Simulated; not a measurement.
# HgTe (h-MgO (five-fold) type): from bands to localised orbitals, part 4 of 4

Aim: build maximally localised Wannier functions for HgTe (h-MgO (five-fold) type) from several sets of trial orbitals, and check spreads and centres, and how well the models interpolate the bands. Plan: PBE, anion s p, 6×6×2; PBE, anion s p, 6×6×4; PBE, anion p, 6×6×2; PBE, metal d and anion p, 6×6×2; PBE, metal d, 6×6×2; r2SCAN, anion s p, 6×6×2; r2SCAN, anion p, 6×6×2; r2SCAN, metal d and anion p, 6×6×2 (level, trial orbitals, Wannier mesh).

Plane waves, PAW; no spin-orbit coupling unless a run is so named.

## (9) r2SCAN, metal d and anion p, 6×6×2

The input, input.yaml:

```yaml
crystal:
  lattice:
    - [4.8195131645, 0.0, 0.0]
    - [-2.4097565823, 4.1738208343, 0.0]
    - [0.0, 0.0, 7.1962058636]
  atoms:
    - { symbol: Hg, position: [0.3333333333, 0.6666666667, 0.25] }
    - { symbol: Hg, position: [0.6666666667, 0.3333333333, 0.75] }
    - { symbol: Te, position: [0.6666666667, 0.3333333333, 0.25] }
    - { symbol: Te, position: [0.3333333333, 0.6666666667, 0.75] }
kpoints:
  mp_grid: { grid: [6, 6, 4] }
  band_path:
    path:
      - [[0.0, 0.0, 0.0], [0.5, -3.542717464907e-18, -7.193396768046e-19], [0.3333333333333, 0.3333333333333, -4.795597845331e-19], [0.0, 0.0, 0.0], [6.21940145168e-36, -2.013904550759e-36, 0.5], [0.5, -3.462144339865e-18, 0.5], [0.3333333333333, 0.3333333333333, 0.5], [6.21940145168e-36, -2.013904550759e-36, 0.5]]
      - [[0.5, -3.462144339865e-18, 0.5], [0.5, -3.542717464907e-18, -7.193396768046e-19]]
      - [[0.3333333333333, 0.3333333333333, 0.5], [0.3333333333333, 0.3333333333333, -4.795597845331e-19]]
    npoints: 10
hamiltonian:
  xc: r2scan
scf:
  occupations: { method: fermi_dirac, width: 0.02 }
  n_extra_bands: 6
output:
  forces: false
  stress: false
  eigenvalues: true
  wannier:
    kmesh: [6, 6, 2]
    projections: [{ species: Hg, l: d, shell: 5 }, { species: Te, l: p, shell: 5 }]
    minimise: true
    write_hr: true
    conv_tol: 1.0e-08
    max_iter: 3000
```

The run is started by

```console
$ dft run input.yaml --threads 4 --pin off --max-ram 3686MiB --backend cpu --events-out ev --progress --plain --runs-dir out
```

Output, shortened:

```text
Warning: RAYON_NUM_THREADS=4 ignored (pool sized by the plan → 4); use --threads N
scf.n_extra_bands = 6 over 36 filled bands (N_el = 72.0): the run solves 42 bands
[...]
Pseudopotentials: kind: paw
Pseudopotential: Hg, paw, valence charge 20, recommended cutoff 500 eV (meta_gga), Hg.paw
Pseudopotential: Te, paw, valence charge 16, recommended cutoff 500 eV (meta_gga), Te.paw
Functional definition: r2SCAN
[...]
Crystal: 4 atoms, lattice volume = 144.757 Å³
Basis set: ecut = 500 eV, 3681 PW (Γ), exchange–correlation on 144×144×216 points (64 copies of the dense FFT grid, shifted against one another)
[...]
WARN: eigensolver did not converge (k=6): 1 band(s) unlocked after 20 sweeps at ethr=3.24e-12 eV (storage-precision floor; scheduled 1.00e-12 eV) (lowest unlocked band 41, counted from 0; max residual 7.63e-6 eV among the unlocked bands, 7.63e-6 eV over every band; other slots of this [...]
the Wannier pass solved 18 of the 72 points of its mesh, and has the states at the others by symmetry: states obtained by the crystal's operations at points that were solved too leave a residual of 6.23e-13 eV (read by the count's bands and the next), within 8.33e-6 eV
SCF converged after 6 iterations
Free energy (F): -41645.511802 eV
[...]
E sigma→0 (E₀):  -41645.510793 eV
Entropy (-TS):   -0.002017 eV (-0.504 meV/atom)
Fermi energy:    7.168865 eV
[...]
--- Band table (eV; the first three rows and the last of 21) ---
[...]
Wannier search: line search 1 of at most 3000: gauge-dependent spread (as the search counts it) 1.3445131 Å², largest recent change 5.9e-1 Å² and fall left 7.1e-4 Å² against conv_tol 1.0e-8 Å², 0 stops escaped
```

Wall time 22 s (4 threads of Arm Neoverse V1, shared host); peak memory 0.84 GiB.

The eigensolver's warning concerns residuals under 0.0001 eV, too small to move the results.

wannier.win names the bands that the functions span: 21-30, combinations of 31-38 (counted from 1; 36 are filled by count, though the bands overlap). Combinations are drawn from entangled bands, so such a model needn't follow any one band.

The head of wannier.spreads.toml:

```toml
omega_i_ang2 = 26.30807637574935
omega_d_ang2 = 0.03462980066846124
omega_od_ang2 = 1.3062751658148273
omega_total_ang2 = 27.64898134223264
least_projectability = 0.7611318607956745
b_vectors_match_mmn = true
n_iter = 67
converged = true
rejected_fitted_steps = 0
```

The functions (centres in Å, on-site energies from the highest level of the last filled band):

```
 n       x      y      z  spread (Å²)  on-site (eV)  nearest atoms  distance (Å)
 1   0.014  2.791  1.799        0.891        -6.371            Hg1          0.02
 2   0.000  2.779  1.799        0.747        -6.622            Hg1          0.00
 3   0.000  2.786  1.799        0.747        -6.622            Hg1          0.00
 4   0.011  2.747  1.799        1.015        -6.449            Hg1          0.04
 5  -0.026  2.810  1.799        1.015        -6.449            Hg1          0.04
 6   2.424  1.383  5.397        0.891        -6.371            Hg2          0.02
 7   2.410  1.395  5.397        0.747        -6.622            Hg2          0.00
 8   2.410  1.388  5.397        0.747        -6.622            Hg2          0.00
 9   2.421  1.427  5.397        1.015        -6.449            Hg2          0.04
10   2.384  1.364  5.397        1.015        -6.449            Hg2          0.04
11   2.410  1.391  1.799        2.881        -1.388            Te3          0.00
12   2.260  1.637  1.799        3.264        -3.307            Te3          0.29
13   2.554  1.143  1.799        3.264        -3.307            Te3          0.29
14   0.000  2.783  5.397        2.881        -1.388            Te4          0.00
15  -0.150  2.537  5.397        3.264        -3.307            Te4          0.29
16   0.144  3.031  5.397        3.264        -3.307            Te4          0.29
```

Along the path each interpolated band stays within 0.01, 0.01, 0.01, 0.01, 0.00, 0.00, 0.00, 0.00, 0.01, 0.01, 0.30, 0.34 and so on, 0.48 at most for the rest, eV of the nearest computed level, from the lowest band up.

## (10) Comparison

```
                               run  functions  total spread (Å²)  invariant part (Å²)  mean spread (Å²)  largest miss of a band (eV)   time
             PBE, anion s p, 6×6×2          8             26.206               24.468             3.276                         0.54   12 s
             PBE, anion s p, 6×6×4          8             27.158               25.464             3.395                         0.54   16 s
               PBE, anion p, 6×6×2          6             24.801               23.996             4.134                         0.63   12 s
   PBE, metal d and anion p, 6×6×2         16             27.856               26.487             1.741                         0.55   14 s
               PBE, metal d, 6×6×2         10             14.935               14.734             1.494                         0.02  8.4 s
          r2SCAN, anion s p, 6×6×2          8             25.889               24.161             3.236                         0.42   20 s
            r2SCAN, anion p, 6×6×2          6             24.429               23.652             4.071                         0.47   19 s
r2SCAN, metal d and anion p, 6×6×2         16             27.649               26.308             1.728                         0.48   22 s
```

## (11) Summary of results

The summary covers parts 1 to 4.

```
                                        quantity                                 value
             total spread, PBE, anion s p, 6×6×2             26.21 Å² over 8 functions
             total spread, PBE, anion s p, 6×6×4             27.16 Å² over 8 functions
               total spread, PBE, anion p, 6×6×2             24.80 Å² over 6 functions
   total spread, PBE, metal d and anion p, 6×6×2            27.86 Å² over 16 functions
               total spread, PBE, metal d, 6×6×2            14.94 Å² over 10 functions
          total spread, r2SCAN, anion s p, 6×6×2             25.89 Å² over 8 functions
            total spread, r2SCAN, anion p, 6×6×2             24.43 Å² over 6 functions
total spread, r2SCAN, metal d and anion p, 6×6×2            27.65 Å² over 16 functions
                        centres of the first set  0.50 to 0.74 Å from the nearest atom
```

With PBE, anion s p, 6×6×2 the 8 functions move off the atoms, with a mean spread of 3.28 Å²; 93 % of the total is gauge invariant. On one set and mesh the functional gives 26.21 (PBE), 25.89 (r2SCAN) Å².
